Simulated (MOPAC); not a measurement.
**PM6-ORG run of C4H4F6OS (SMILES CS(=O)C(C(F)(F)F)C(F)(F)F)**

What is the adiabatic ionisation energy of C4H4F6OS at PM6-ORG? 

The calculation is run with MOPAC 23.2.5.

13 further runs of the same task are left out: 3 that didn't finish, 10 set aside as unsound or not needed.

### 1 The molecule

C4H4F6OS: 16 atoms, total charge 0, spin state singlet. SMILES: `CS(=O)C(C(F)(F)F)C(F)(F)F`. All atoms were displaced at random from a relaxed shape. The run starts from this shape.

Bond lengths: C1–S2 1.804 Å, S2–O3 1.473 Å, S2–C4 1.897 Å, C4–C5 1.522 Å, C5–F6 1.347 Å, C5–F7 1.346 Å, C5–F8 1.329 Å, C4–C9 1.528 Å, C9–F10 1.317 Å, C9–F11 1.335 Å, C9–F12 1.304 Å, C1–H13 1.095 Å, C1–H14 1.091 Å, C1–H15 1.092 Å, C4–H16 1.100 Å. Some angles: C1–S2–O3 105.6°, C1–S2–C4 95.9°, O3–S2–C4 106.5°, S2–C4–C5 108.9°, S2–C4–C9 109.7°, C5–C4–C9 113.5°, C4–C5–F6 111.1°, C4–C5–F7 110.7°, C4–C5–F8 112.2°, F6–C5–F7 107.0°.

### 2 A structure relaxation at PM6-ORG

The input, input.mop:

```
PRECISE CYCLES=300 EF DISP GRADIENTS SINGLET GNORM=0.02 PM6-ORG AUX(PRECISION=6) T=10M THREADS=1
C4H4F6OS, PM6-ORG

C     -0.420757 1     1.118677 1    -1.955723 1
S      0.076668 1    -0.510094 1    -1.359884 1
O     -1.050369 1    -1.406698 1    -1.668669 1
C     -0.056735 1    -0.092458 1     0.485339 1
C      1.294742 1     0.406034 1     0.975986 1
F      1.825416 1     1.295036 1     0.115015 1
F      1.170108 1     1.032409 1     2.160560 1
F      2.165845 1    -0.584355 1     1.141761 1
C     -0.574275 1    -1.307962 1     1.252838 1
F     -1.866424 1    -1.439856 1     1.035757 1
F     -0.408555 1    -1.127459 1     2.565079 1
F      0.038042 1    -2.406917 1     0.909477 1
H     -1.442592 1     1.315426 1    -1.613790 1
H     -0.366547 1     1.048056 1    -3.043525 1
H      0.274800 1     1.883476 1    -1.602998 1
H     -0.770985 1     0.735268 1     0.610685 1
```

Launch:

```
$ mopac input.mop
```

input.out:

```text
MOPAC v23.2.5
PM6-ORG CALCULATION RESULTS
[...]
 *  GNORM      - EXIT WHEN GRADIENT NORM DROPS BELOW 0.020
[...]
           Empirical Formula: C4 H4 O S F6  =    16 atoms
      MOLECULAR POINT GROUP   :   C1
[...]
 CYCLE:     1 TIME:   0.020 TIME LEFT: 10.00M  GRAD.:    75.985 HEAT: -341.6050
[...]
 CYCLE:    80 TIME:   0.016 TIME LEFT:  9.98M  GRAD.:     0.033 HEAT: -345.7241
[...]
     SCF FIELD WAS ACHIEVED
[...]
                              SUM =       -345.72407 KCAL/MOL = FINAL HEAT OF FORMATION
          TOTAL ENERGY            =      -3812.01230 EV
          ELECTRONIC ENERGY       =     -15342.87304 EV
          CORE-CORE REPULSION     =      11530.86074 EV
          COSMO AREA              =        174.04 SQUARE ANGSTROMS
          COSMO VOLUME            =        185.46 CUBIC ANGSTROMS
          GRADIENT NORM           =          0.03298          =       0.00824 PER ATOM
          IONIZATION POTENTIAL    =          9.925938 EV
          HOMO LUMO ENERGIES (EV) =         -9.926 -0.600
          NO. OF FILLED LEVELS    =         37
          MOLECULAR WEIGHT        =        214.1254         POINT GROUP:  C1
[...]
                             CARTESIAN COORDINATES
   1    C       -0.435375132     1.093632019    -2.036820602
   2    S        0.064650383    -0.515937317    -1.389222830
   3    O       -1.054647655    -1.466650055    -1.571580465
   4    C       -0.048610617    -0.053653204     0.470586752
   5    C        1.295689711     0.399906079     0.986498196
   6    F        1.819422953     1.405730126     0.268419449
   7    F        1.268083083     0.866921963     2.237867256
   8    F        2.243579060    -0.541751651     0.990210659
   9    C       -0.592665594    -1.248244609     1.235959603
  10    F       -1.876913339    -1.489672137     0.979732983
  11    F       -0.524914288    -1.094085130     2.565936914
  12    F        0.053011518    -2.391649254     0.995800511
  13    H       -1.410209364     1.420767696    -1.662779074
[...]
              NET ATOMIC CHARGES AND DIPOLE CONTRIBUTIONS
  ATOM NO.   TYPE          CHARGE      No. of ELECS.   s-Pop       p-Pop       d-Pop
    1          C          -0.380532        4.3805     1.03288     3.34765
    2          S           1.171548        4.8285     1.83753     2.70811     0.28281
    3          O          -0.756167        6.7562     1.96226     4.79390
    4          C          -0.492213        4.4922     1.11990     3.37232
    5          C           0.675999        3.3240     1.06104     2.26296
    6          F          -0.242364        7.2424     1.97876     5.26360
    7          F          -0.221148        7.2211     1.97858     5.24257
    8          F          -0.221050        7.2210     1.97850     5.24255
    9          C           0.694261        3.3057     1.05349     2.25225
   10          F          -0.202813        7.2028     1.97832     5.22449
   11          F          -0.238769        7.2388     1.97878     5.25999
   12          F          -0.219539        7.2195     1.97837     5.24117
[...]
 DIPOLE           X         Y         Z       TOTAL
 POINT-CHG.     2.566     3.456    -3.541     5.574
 HYBRID        -1.363     0.710     0.866     1.763
 SUM            1.203     4.166    -2.675     5.095
[...]
 * JOB ENDED NORMALLY *
[...]
```

Wall time 1.4 s (1 thread of Intel Xeon Platinum 8259CL at 2.50GHz (Skylake/Cascade Lake), shared host).

Steps, from the record of the run:

```csv
step,energy from the first frame kept (eV),largest force (eV/Å)
0,0.0000,2.0629
4,-0.1198,1.0282
8,-0.1591,0.5994
12,-0.1708,0.0876
16,-0.1723,0.0347
20,-0.1738,0.0442
24,-0.1749,0.0304
28,-0.1756,0.0421
32,-0.1770,0.0380
36,-0.1780,0.0304
40,-0.1785,0.0129
44,-0.1786,0.0036
48,-0.1786,0.0025
52,-0.1786,0.0026
56,-0.1786,0.0036
60,-0.1786,0.0056
64,-0.1786,0.0040
68,-0.1786,0.0017
72,-0.1786,0.0012
76,-0.1786,0.0006
79,-0.1786,0.0006
```

After the run. Bond lengths: C1–S2 1.806 Å, S2–O3 1.480 Å, S2–C4 1.920 Å, C4–C5 1.510 Å, C5–F6 1.342 Å, C5–F7 1.336 Å, C5–F8 1.336 Å, C4–C9 1.519 Å, C9–F10 1.332 Å, C9–F11 1.341 Å, C9–F12 1.335 Å, C1–H13 1.094 Å, C1–H14 1.094 Å, C1–H15 1.094 Å, C4–H16 1.114 Å. Some angles: C1–S2–O3 108.6°, C1–S2–C4 96.7°, O3–S2–C4 103.3°, S2–C4–C5 110.5°, S2–C4–C9 108.7°, C5–C4–C9 112.5°, C4–C5–F6 112.9°, C4–C5–F7 114.0°, C4–C5–F8 114.9°, F6–C5–F7 104.3°.

### 3 The doublet cation: a structure relaxation at PM6-ORG

The input, run.mop:

```
DOUBLET DISP GNORM=0.05 UHF CHARGE=1 CYCLES=300 PM6-ORG AUX(PRECISION=6) THREADS=1
optimise of C4H4F6OS

C     -0.435375 +1     1.093632 +1    -2.036821 +1
S      0.064650 +1    -0.515937 +1    -1.389223 +1
O     -1.054648 +1    -1.466650 +1    -1.571580 +1
C     -0.048611 +1    -0.053653 +1     0.470587 +1
C      1.295690 +1     0.399906 +1     0.986498 +1
F      1.819423 +1     1.405730 +1     0.268419 +1
F      1.268083 +1     0.866922 +1     2.237867 +1
F      2.243579 +1    -0.541752 +1     0.990211 +1
C     -0.592666 +1    -1.248245 +1     1.235960 +1
F     -1.876913 +1    -1.489672 +1     0.979733 +1
F     -0.524914 +1    -1.094085 +1     2.565937 +1
F      0.053012 +1    -2.391649 +1     0.995801 +1
H     -1.410209 +1     1.420768 +1    -1.662779 +1
H     -0.518504 +1     1.030466 +1    -3.125497 +1
H      0.317472 +1     1.846813 +1    -1.788445 +1
H     -0.777731 +1     0.781524 +1     0.579637 +1
```

Launch:

```
$ mopac run.mop
```

run.out, shortened:

```text
MOPAC v23.2.5
PM6-ORG CALCULATION RESULTS
[...]
 *  GNORM      - EXIT WHEN GRADIENT NORM DROPS BELOW 0.050
[...]
           Empirical Formula: C4 H4 O S F6  =    16 atoms
      MOLECULAR POINT GROUP   :   C1
[...]
 CYCLE:     1 TIME:   0.031 TIME LEFT:  2.00D  GRAD.:   132.489 HEAT: -127.2685
[...]
 CYCLE:   182 TIME:   0.012 TIME LEFT:  2.00D  GRAD.:     0.058 HEAT: -144.4907
[...]
     SCF FIELD WAS ACHIEVED
[...]
                              SUM =       -144.49067 KCAL/MOL = FINAL HEAT OF FORMATION
          TOTAL ENERGY            =      -3803.34542 EV
          ELECTRONIC ENERGY       =     -15363.85435 EV
          CORE-CORE REPULSION     =      11560.50893 EV
          COSMO AREA              =        173.61 SQUARE ANGSTROMS
          COSMO VOLUME            =        181.85 CUBIC ANGSTROMS
          GRADIENT NORM           =          0.05836          =       0.01459 PER ATOM
          IONIZATION POTENTIAL    =         15.905880 EV
          ALPHA SOMO LUMO (EV)    =        -15.906 -6.496
          BETA  SOMO LUMO (EV)    =        -18.226 -7.091
          NO. OF ALPHA ELECTRONS  =         37
          NO. OF BETA  ELECTRONS  =         36
          MOLECULAR WEIGHT        =        214.1254         POINT GROUP:  C1
[...]
                             CARTESIAN COORDINATES
[...]
              NET ATOMIC CHARGES AND DIPOLE CONTRIBUTIONS
  ATOM NO.   TYPE          CHARGE      No. of ELECS.   s-Pop       p-Pop       d-Pop
    1          C          -0.474720        4.4747     1.02276     3.45196
    2          S           1.691479        4.3085     1.52907     2.30248     0.47697
    3          O          -0.564267        6.5643     1.93953     4.62473
    4          C          -0.585080        4.5851     1.12330     3.46178
    5          C           0.661744        3.3383     1.05285     2.28541
    6          F          -0.211489        7.2115     1.97901     5.23248
    7          F          -0.143529        7.1435     1.97844     5.16509
    8          F          -0.184147        7.1841     1.97885     5.20530
    9          C           0.671475        3.3285     1.05081     2.27772
   10          F          -0.175869        7.1759     1.97886     5.19701
   11          F          -0.158646        7.1586     1.97849     5.18016
   12          F          -0.183306        7.1833     1.97874     5.20457
[...]
                    (S**2)  =    0.758284
[...]
 * JOB ENDED NORMALLY *
[...]
```

Wall time 2.8 s (1 thread of Intel Xeon Platinum 8259CL at 2.50GHz (Skylake/Cascade Lake), shared host).

Steps, from the record of the run:

```csv
step,energy from the first frame kept (eV),largest force (eV/Å)
0,0.0000,3.9466
8,-0.6868,0.4074
16,-0.7333,0.1384
24,-0.7396,0.0479
32,-0.7400,0.0214
40,-0.7412,0.0108
48,-0.7423,0.0155
56,-0.7426,0.0158
64,-0.7433,0.0291
72,-0.7438,0.0201
80,-0.7443,0.0103
88,-0.7445,0.0415
96,-0.7447,0.0035
104,-0.7452,0.0340
112,-0.7454,0.0367
120,-0.7459,0.0046
128,-0.7459,0.0053
136,-0.7459,0.0146
144,-0.7460,0.0289
152,-0.7463,0.0080
160,-0.7466,0.0076
168,-0.7468,0.0033
176,-0.7468,0.0046
181,-0.7468,0.0011
```

After the run. Bond lengths: C1–S2 1.722 Å, S2–O3 1.391 Å, S2–C4 1.793 Å, C4–C5 1.544 Å, C5–F6 1.338 Å, C5–F7 1.321 Å, C5–F8 1.331 Å, C4–C9 1.555 Å, C9–F10 1.329 Å, C9–F11 1.324 Å, C9–F12 1.330 Å, C1–H13 1.103 Å, C1–H14 1.104 Å, C1–H15 1.104 Å, C4–H16 1.124 Å. Some angles: C1–S2–O3 121.5°, C1–S2–C4 107.2°, O3–S2–C4 115.0°, S2–C4–C5 114.4°, S2–C4–C9 111.9°, C5–C4–C9 109.7°, C4–C5–F6 110.8°, C4–C5–F7 112.9°, C4–C5–F8 112.3°, F6–C5–F7 107.0°.

### 4 What came out

Level: PM6-ORG.

```
                                                               quantity            value
                                run 1, PM6-ORG: total energy at the end    -140.08887 Eh
                                          run 1, PM6-ORG: dipole moment           5.10 D
                                            run 1, PM6-ORG: HOMO energy         -9.93 eV
                                            run 1, PM6-ORG: LUMO energy         -0.60 eV
                                          run 1, PM6-ORG: HOMO–LUMO gap          9.33 eV
                                      run 1, PM6-ORG: dispersion energy   -116.34 kJ/mol
                                      run 1, PM6-ORG: heat of formation  -345.7 kcal/mol
                                doublet cation: total energy at the end    -139.77037 Eh
                             doublet cation: HOMO energy (over α and β)        -15.91 eV
                             doublet cation: LUMO energy (over α and β)         -7.09 eV
                                      doublet cation: dispersion energy   -111.66 kJ/mol
                                      doublet cation: heat of formation  -144.5 kcal/mol
                                                   doublet cation: ⟨S²⟩            0.758
adiabatic ionisation energy (to the doublet cation, no zero-point term)         8.726 eV
```

What this shows: The adiabatic ionisation energy (to the doublet cation, no zero-point term) is 8.73 eV (201 kcal/mol). The optimisation (run 1, PM6-ORG) took 79 steps and changed the energy by -0.179 eV. The optimisation (doublet cation) took 181 steps and changed the energy by -0.747 eV.
